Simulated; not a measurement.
# Trajectory cell Si21Ge3O48 of rutile GeO2 alloyed with SiO2, uniform strain +0.4 %

Wanted: trajectory, final structure and frontier levels (PBEsol, PBE and HSE06).

All numbers are computed with an electronic-structure code (PAW, plane waves).

### 1 Starting point

72 atoms (21 Si, 3 Ge, 48 O); a = 8.474 Å, b = 8.474 Å, c = 8.136 Å, α = 90.00°, β = 90.00°, γ = 90.00°. All atoms were shaken off their sites by about 0.02 Å along each axis.

Steps to follow: (2) PBEsol dynamics at the single k point (¼, ¼, ¼), on 7 threads of Arm Neoverse-V2; (3) PBE single point at the single k point (¼, ¼, ¼), on 7 threads of Arm Neoverse-V2; (4) HSE06 single point at the single k point (¼, ¼, ¼), on 7 threads of Arm Neoverse-V2.

### 2 The trajectory

Input file in.yaml:

```yaml
accuracy: low
crystal:
  lattice:
    - [8.473843, 0.000000, 0.000000]
    - [0.000000, 8.473843, 0.000000]
    - [0.000000, 0.000000, 8.135940]
  atoms:
    - { symbol: Si, position: [0.998035, 0.003120, 0.000676] }
    - { symbol: Si, position: [0.997971, 0.999492, 0.334780] }
    - { symbol: Si, position: [0.996800, 0.005521, 0.664778] }
    - { symbol: Si, position: [0.003265, 0.503770, 0.001308] }
    - { symbol: Si, position: [0.999546, 0.500608, 0.334555] }
    - { symbol: Si, position: [0.999955, 0.498709, 0.668003] }
    - { symbol: Si, position: [0.495091, 0.001288, 0.001663] }
    - { symbol: Si, position: [0.499560, 0.000018, 0.668985] }
    - { symbol: Si, position: [0.498878, 0.499584, 0.999415] }
    - { symbol: Si, position: [0.498694, 0.501387, 0.334261] }
    - { symbol: Si, position: [0.500540, 0.497931, 0.672169] }
    - { symbol: Si, position: [0.252524, 0.250214, 0.167621] }
    - { symbol: Si, position: [0.250897, 0.250722, 0.500742] }
    - { symbol: Si, position: [0.251327, 0.247137, 0.831967] }
    - { symbol: Si, position: [0.244955, 0.752792, 0.166641] }
    - { symbol: Si, position: [0.249151, 0.750738, 0.499804] }
    - { symbol: Si, position: [0.252512, 0.751979, 0.836055] }
    - { symbol: Si, position: [0.753544, 0.251478, 0.168507] }
    - { symbol: Si, position: [0.747798, 0.252725, 0.498481] }
    - { symbol: Si, position: [0.751304, 0.749361, 0.165138] }
    - { symbol: Si, position: [0.752127, 0.752839, 0.836525] }
    - { symbol: Ge, position: [0.493512, 0.995284, 0.332750] }
    - { symbol: Ge, position: [0.749857, 0.251982, 0.835243] }
    - { symbol: Ge, position: [0.752643, 0.747438, 0.501381] }
    - { symbol: O, position: [0.152604, 0.153571, 0.001386] }
    - { symbol: O, position: [0.152464, 0.153695, 0.333243] }
    - { symbol: O, position: [0.149808, 0.150472, 0.668545] }
    - { symbol: O, position: [0.153686, 0.654345, 0.999345] }
    - { symbol: O, position: [0.153405, 0.653717, 0.327506] }
    - { symbol: O, position: [0.151060, 0.654083, 0.664100] }
    - { symbol: O, position: [0.652164, 0.155082, 0.999543] }
    - { symbol: O, position: [0.658168, 0.153474, 0.334090] }
    - { symbol: O, position: [0.652044, 0.152428, 0.664979] }
    - { symbol: O, position: [0.650851, 0.655019, 0.001318] }
    - { symbol: O, position: [0.653362, 0.654320, 0.333455] }
    - { symbol: O, position: [0.651792, 0.653650, 0.669120] }
    - { symbol: O, position: [0.344182, 0.345692, 0.003124] }
    - { symbol: O, position: [0.344986, 0.348877, 0.330620] }
    - { symbol: O, position: [0.345863, 0.347607, 0.667965] }
    - { symbol: O, position: [0.344310, 0.848616, 0.001901] }
    - { symbol: O, position: [0.347672, 0.846600, 0.333391] }
    - { symbol: O, position: [0.347147, 0.848868, 0.663964] }
    - { symbol: O, position: [0.850639, 0.350979, 0.004629] }
    - { symbol: O, position: [0.847035, 0.343480, 0.333947] }
    - { symbol: O, position: [0.844883, 0.348443, 0.661896] }
    - { symbol: O, position: [0.845735, 0.847638, 0.998870] }
    - { symbol: O, position: [0.846784, 0.846984, 0.332408] }
    - { symbol: O, position: [0.851145, 0.848043, 0.669791] }
    - { symbol: O, position: [0.098358, 0.401358, 0.172391] }
    - { symbol: O, position: [0.095966, 0.402542, 0.498342] }
    - { symbol: O, position: [0.099390, 0.400441, 0.833257] }
    - { symbol: O, position: [0.097957, 0.902844, 0.166804] }
    - { symbol: O, position: [0.098700, 0.904812, 0.499924] }
    - { symbol: O, position: [0.096161, 0.902813, 0.830011] }
    - { symbol: O, position: [0.594832, 0.401659, 0.164585] }
    - { symbol: O, position: [0.598862, 0.401933, 0.503752] }
    - { symbol: O, position: [0.595253, 0.401148, 0.833652] }
    - { symbol: O, position: [0.601196, 0.899553, 0.162812] }
    - { symbol: O, position: [0.597586, 0.905241, 0.501192] }
    - { symbol: O, position: [0.597352, 0.902799, 0.837254] }
    - { symbol: O, position: [0.405951, 0.092413, 0.164351] }
    - { symbol: O, position: [0.403212, 0.094042, 0.500134] }
    - { symbol: O, position: [0.404045, 0.096597, 0.833510] }
    - { symbol: O, position: [0.401462, 0.598352, 0.168426] }
    - { symbol: O, position: [0.405967, 0.596381, 0.494887] }
    - { symbol: O, position: [0.401378, 0.598488, 0.831512] }
    - { symbol: O, position: [0.904325, 0.093966, 0.169603] }
    - { symbol: O, position: [0.905744, 0.096167, 0.500259] }
    - { symbol: O, position: [0.907293, 0.094514, 0.830706] }
    - { symbol: O, position: [0.903426, 0.598819, 0.168826] }
    - { symbol: O, position: [0.906148, 0.595261, 0.502654] }
    - { symbol: O, position: [0.904361, 0.598732, 0.832339] }
  symmetry: { detect: false }
kpoints:
  mp_grid: { grid: [1, 1, 1], shift: [0.25, 0.25, 0.25] }
hamiltonian:
  xc: pbesol
scf:
  occupations: { method: fermi_dirac, width: 0.1 }
md:
  ensemble: nvt_langevin
  timestep: 2.5
  n_steps: 240
  temperature: 900
  temperature_schedule: [{ n_steps: 120, end_temperature: 900 }, { n_steps: 120, end_temperature: 900 }]
  friction: 0.02
  initial_velocities: maxwell_boltzmann
  seed: 1
```

Launch:

```sh
> dft run in.yaml --threads 7 --pin off --max-ram 13300MiB --runs-dir r --events-out ev --progress --plain
```

The log of this run was not kept. Its report gave:

```
                           item             value
                    plane waves             11443
                       k points                 1
                          bands               279
                      electrons               414
SCF iterations of the last step                 8
               free energy (eV)       -52791.7349
        E at zero smearing (eV)       -52791.7349
              Fermi energy (eV)            12.331
           largest force (eV/Å)  4.607 on atom 11
```

Run time: 13 min. Hardware: 7 threads of Arm Neoverse-V2, shared host; peak memory 1.5 GiB.

Samples of the trajectory:

```
step  time (fs)  T (K)  potential energy change (meV/atom)
   0          0    887                                   0
  15         38    669                                  94
  30         75    687                                  90
  45        112    891                                  82
  60        150    822                                  95
  75        188    785                                  81
  90        225    847                                  70
 105        262    834                                  78
 120        300    778                                  80
 135        338    785                                  64
 150        375    696                                  71
 165        412    774                                  74
 180        450    781                                  73
 195        488    920                                  85
 210        525    826                                 106
 225        562    972                                  81
 240        600    807                                  86
```

How far the atoms ended from their starts, median: Ge 0.27 Å, O 0.25 Å, Si 0.24 Å.

Pair distribution of the last frame, all pairs:

r (Å), g(r) and a bar:
```
     1.05       0.00 
     1.25       0.00 
     1.45       0.00 
     1.65       0.86 ##########
     1.85       2.57 ##############################
     2.05       0.21 ##
     2.25       0.32 ####
     2.45       1.49 #################
     2.65       1.92 ######################
     2.85       0.40 #####
     3.05       0.46 #####
     3.25       1.94 #######################
     3.45       0.68 ########
     3.75       0.75 #########
     3.95       0.67 ########
     4.15       1.80 #####################
     4.35       1.08 #############
     4.55       1.26 ###############
     4.75       0.48 ######
     4.95       1.24 ##############
     5.15       1.11 #############
     5.35       1.30 ###############
     5.55       0.49 ######
     5.75       0.57 #######
     5.95       0.78 #########
```

### 3 PBE on the final geometry

Input file in.yaml:

```yaml
crystal:
  lattice:
    - [8.473843, 0.000000, 0.000000]
    - [0.000000, 8.473843, 0.000000]
    - [0.000000, 0.000000, 8.135940]
  atoms:
    - { symbol: Si, position: [0.997112, 0.016483, 0.014263] }
    - { symbol: Si, position: [0.977546, 0.023670, 0.335482] }
    - { symbol: Si, position: [0.000539, 0.002756, 0.682099] }
    - { symbol: Si, position: [0.982731, 0.518301, 0.021718] }
    - { symbol: Si, position: [0.985589, 0.522350, 0.348129] }
    - { symbol: Si, position: [0.983803, 0.516497, 0.683655] }
    - { symbol: Si, position: [0.486028, 0.006797, 0.011932] }
    - { symbol: Si, position: [0.482436, 0.005109, 0.690406] }
    - { symbol: Si, position: [0.489216, 0.516958, 0.010256] }
    - { symbol: Si, position: [0.488344, 0.505173, 0.345475] }
    - { symbol: Si, position: [0.490859, 0.534497, 0.691101] }
    - { symbol: Si, position: [0.241520, 0.248670, 0.176308] }
    - { symbol: Si, position: [0.227439, 0.276082, 0.514277] }
    - { symbol: Si, position: [0.239341, 0.260506, 0.846473] }
    - { symbol: Si, position: [0.233938, 0.756737, 0.197844] }
    - { symbol: Si, position: [0.230318, 0.763092, 0.519815] }
    - { symbol: Si, position: [0.235898, 0.762116, 0.859281] }
    - { symbol: Si, position: [0.726193, 0.287682, 0.177556] }
    - { symbol: Si, position: [0.744531, 0.265432, 0.505868] }
    - { symbol: Si, position: [0.727892, 0.779474, 0.177658] }
    - { symbol: Si, position: [0.746108, 0.756211, 0.855480] }
    - { symbol: Ge, position: [0.477454, 0.019492, 0.346973] }
    - { symbol: Ge, position: [0.732485, 0.258457, 0.847328] }
    - { symbol: Ge, position: [0.731652, 0.774478, 0.510554] }
    - { symbol: O, position: [0.149018, 0.162212, 0.023294] }
    - { symbol: O, position: [0.136719, 0.160590, 0.358436] }
    - { symbol: O, position: [0.132377, 0.154004, 0.674551] }
    - { symbol: O, position: [0.138446, 0.665922, 0.019117] }
    - { symbol: O, position: [0.130037, 0.666248, 0.352920] }
    - { symbol: O, position: [0.130800, 0.659510, 0.686395] }
    - { symbol: O, position: [0.620341, 0.176081, 0.023850] }
    - { symbol: O, position: [0.643343, 0.177564, 0.334970] }
    - { symbol: O, position: [0.634348, 0.158702, 0.674558] }
    - { symbol: O, position: [0.642704, 0.689200, 0.006474] }
    - { symbol: O, position: [0.636485, 0.684778, 0.329899] }
    - { symbol: O, position: [0.621437, 0.674587, 0.688315] }
    - { symbol: O, position: [0.342869, 0.360395, 0.999652] }
    - { symbol: O, position: [0.336295, 0.362315, 0.328777] }
    - { symbol: O, position: [0.328669, 0.359574, 0.674045] }
    - { symbol: O, position: [0.341137, 0.862381, 0.013937] }
    - { symbol: O, position: [0.338044, 0.849157, 0.350151] }
    - { symbol: O, position: [0.339807, 0.857941, 0.658549] }
    - { symbol: O, position: [0.823985, 0.385840, 0.025633] }
    - { symbol: O, position: [0.841108, 0.366052, 0.336989] }
    - { symbol: O, position: [0.852484, 0.350065, 0.671505] }
    - { symbol: O, position: [0.835608, 0.866437, 0.017458] }
    - { symbol: O, position: [0.815265, 0.876220, 0.341560] }
    - { symbol: O, position: [0.852522, 0.846741, 0.704338] }
    - { symbol: O, position: [0.073873, 0.420801, 0.180861] }
    - { symbol: O, position: [0.072182, 0.419486, 0.513556] }
    - { symbol: O, position: [0.075700, 0.413850, 0.855779] }
    - { symbol: O, position: [0.079685, 0.913418, 0.186677] }
    - { symbol: O, position: [0.070130, 0.914600, 0.513077] }
    - { symbol: O, position: [0.103777, 0.916234, 0.853241] }
    - { symbol: O, position: [0.577472, 0.420965, 0.175049] }
    - { symbol: O, position: [0.592481, 0.425752, 0.517632] }
    - { symbol: O, position: [0.576412, 0.427349, 0.852478] }
    - { symbol: O, position: [0.591601, 0.932577, 0.171868] }
    - { symbol: O, position: [0.588151, 0.934097, 0.524905] }
    - { symbol: O, position: [0.570145, 0.915042, 0.844073] }
    - { symbol: O, position: [0.367394, 0.101205, 0.178679] }
    - { symbol: O, position: [0.386603, 0.115193, 0.523323] }
    - { symbol: O, position: [0.377633, 0.088758, 0.846130] }
    - { symbol: O, position: [0.398379, 0.619277, 0.172834] }
    - { symbol: O, position: [0.369808, 0.600288, 0.505250] }
    - { symbol: O, position: [0.383587, 0.616122, 0.847997] }
    - { symbol: O, position: [0.899947, 0.127288, 0.181988] }
    - { symbol: O, position: [0.866167, 0.095246, 0.521163] }
    - { symbol: O, position: [0.891975, 0.106419, 0.868011] }
    - { symbol: O, position: [0.894685, 0.621092, 0.180309] }
    - { symbol: O, position: [0.878061, 0.617278, 0.506256] }
    - { symbol: O, position: [0.886717, 0.601523, 0.854163] }
  symmetry: { detect: false }
kpoints:
  mp_grid: { grid: [1, 1, 1], shift: [0.25, 0.25, 0.25] }
hamiltonian:
  xc: pbe
scf:
  occupations: { method: fermi_dirac, width: 0.01 }
output:
  forces: true
  eigenvalues: true
  populations: true
  eigenstates: { kpoints: [[0.25, 0.25, 0.25]], e_range: [-6.0, 6.0], localisation: true }
```

Launch:

```sh
> dft run in.yaml --threads 7 --pin off --max-ram 13300MiB --runs-dir r --events-out ev --progress --plain
```

The log of this run was not kept. Its report gave:

```
                   item             value
            plane waves             11443
               k points                 1
                  bands               279
              electrons               414
         SCF iterations                 8
       free energy (eV)       -53523.6980
E at zero smearing (eV)       -53523.6980
      Fermi energy (eV)            12.453
   largest force (eV/Å)  4.657 on atom 34
```

It took 15 s on 7 threads of Arm Neoverse-V2, shared host; peak memory 1.7 GiB.

Spacing of the frontier levels at the single k point (¼, ¼, ¼): 4.72 eV (10.095 to 14.811 eV).

Frontier states and how far they spread:

```
level (eV)  spin  filling  atoms sharing it  main element  its share  largest atom
     -0.58  both     2.00              20.7             O       0.97    O49 (0.13)
     -0.47  both     2.00              21.7             O       0.97    O68 (0.14)
     -0.33  both     2.00              14.5             O       0.97    O62 (0.17)
      0.00  both     2.00              29.4             O       0.98             –
      4.72  both     0.00              10.8             O       0.57   Ge23 (0.26)
      5.24  both     0.00              18.4             O       0.56   Ge22 (0.14)
```

### 4 HSE06 on the same atoms

Changes to in.yaml since step 3:

```diff
@@ -82,3 +82,3 @@
 hamiltonian:
-  xc: pbe
+  xc: hse06
 scf:
```

Launch:

```sh
> dft run in.yaml --threads 7 --pin off --max-ram 13300MiB --runs-dir r --events-out ev --progress --plain
```

The log of this run was not kept. Its report gave:

```
                   item             value
            plane waves             11443
               k points                 1
                  bands               279
              electrons               414
         SCF iterations                13
   outer exchange loops                 2
       free energy (eV)       -53533.7137
E at zero smearing (eV)       -53533.7137
      Fermi energy (eV)            12.108
   largest force (eV/Å)  4.564 on atom 11
```

It took 2.3 min on 7 threads of Arm Neoverse-V2, shared host; peak memory 3.4 GiB.

Top filled level 8.718 eV, lowest empty level 15.498 eV: 6.78 eV apart at the single k point (¼, ¼, ¼).

Frontier states and how far they spread:

```
level (eV)  spin  filling  atoms sharing it  main element  its share  largest atom
     -0.59  both     2.00              19.0             O       0.97    O49 (0.15)
     -0.48  both     2.00              22.1             O       0.97    O68 (0.14)
     -0.34  both     2.00              14.6             O       0.97    O62 (0.17)
      0.00  both     2.00              29.6             O       0.98             –
      6.78  both     0.00              10.6             O       0.55   Ge23 (0.26)
      7.36  both     0.00              18.4             O       0.55   Ge22 (0.13)
```

### 5 Results

```
level                     time  top filled to lowest empty (eV)
  PBE     15 s (7 CPU threads)                             4.72
HSE06  2.3 min (7 CPU threads)                             6.78
```

| quantity | value |
| --- | --- |
| length | 240 steps of 2.5 fs |
| mean temperature of the first stage | 809 K |
| temperature at the last sample | 807 K (thermostat's target 900 K) |
| median shift | Ge 0.27, O 0.25, Si 0.24 Å |

**In words.** Over 0.60 ps the largest median shift, of Ge, is 0.27 Å, against 1.8 Å between neighbours at the start, so its atoms mostly kept their sites. At the same k points, PBE gives a spacing 2.06 eV smaller than the 6.78 eV of HSE06. The price of HSE06 is about 9.5 times the time of PBE here. With one k point the spacing samples only the states that fold onto it, so it can exceed the gap over the zone.
